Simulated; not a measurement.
# Na2Te: single points about a listed cell

Program: an electronic-structure code. Level of theory: DFT PBEsol, scalar-relativistic, plane waves, PAW. These are calculated values, not measurements.

## Step 1: The starting structure

The structure is cubic, space group Fm-3m (No. 225). Conventional cell: a = 7.314 Å, b = 7.314 Å, c = 7.314 Å, α = 90.00°, β = 90.00°, γ = 90.00°. Na (site symmetry -43m) has 4 Te at 3.17 Å as nearest neighbours. Around Te (site symmetry m-3m) lie 8 Na at 3.17 Å.

Coordinates:

```cif
data_structure
_symmetry_space_group_name_H-M 'P 1'
_symmetry_Int_Tables_number 1
_cell_length_a 5.1718
_cell_length_b 5.1718
_cell_length_c 5.1718
_cell_angle_alpha 60.000
_cell_angle_beta 60.000
_cell_angle_gamma 60.000
_cell_volume 97.81
loop_
_atom_site_label
_atom_site_type_symbol
_atom_site_fract_x
_atom_site_fract_y
_atom_site_fract_z
_atom_site_occupancy
Na1 Na 0.25000 0.25000 0.25000 1
Na2 Na 0.75000 0.75000 0.75000 1
Te1 Te 0.00000 0.00000 0.00000 1
```

The structure comes from the Crystallography Open Database.

## Step 2: A distortion that keeps the symmetry

What differs from the listed cell: strain xx, yy, zz, yz, xz, xy = -3.0, -3.0, -3.0, +0.0, +0.0, +0.0 %.

input.yaml reads:

```yaml
crystal:
  lattice:
    - [0.0, 3.54867966, 3.54867966]
    - [3.54867966, 0.0, 3.54867966]
    - [3.54867966, 3.54867966, 0.0]
  atoms:
    - { symbol: Na, position: [0.25, 0.25, 0.25] }
    - { symbol: Na, position: [0.75, 0.75, 0.75] }
    - { symbol: Te, position: [0.0, 0.0, 0.0] }
basis:
  ecutwfc: 420
kpoints:
  mp_grid: { grid: [6, 6, 6] }
hamiltonian:
  xc: pbesol
scf:
  occupations: { method: gaussian, width: 0.02 }
output:
  forces: true
  stress: true
  eigenvalues: true
  populations: true
```

Command:

```console
$ dft run input.yaml --threads 1 --pin off --max-ram 1331MiB --backend cpu --events-out ev --progress --plain --runs-dir out
```

Q: Estimate wall time and peak memory on 1 thread of an x86-64 CPU, shared host.

About 3.1 s, with a peak of 0.38 GiB.
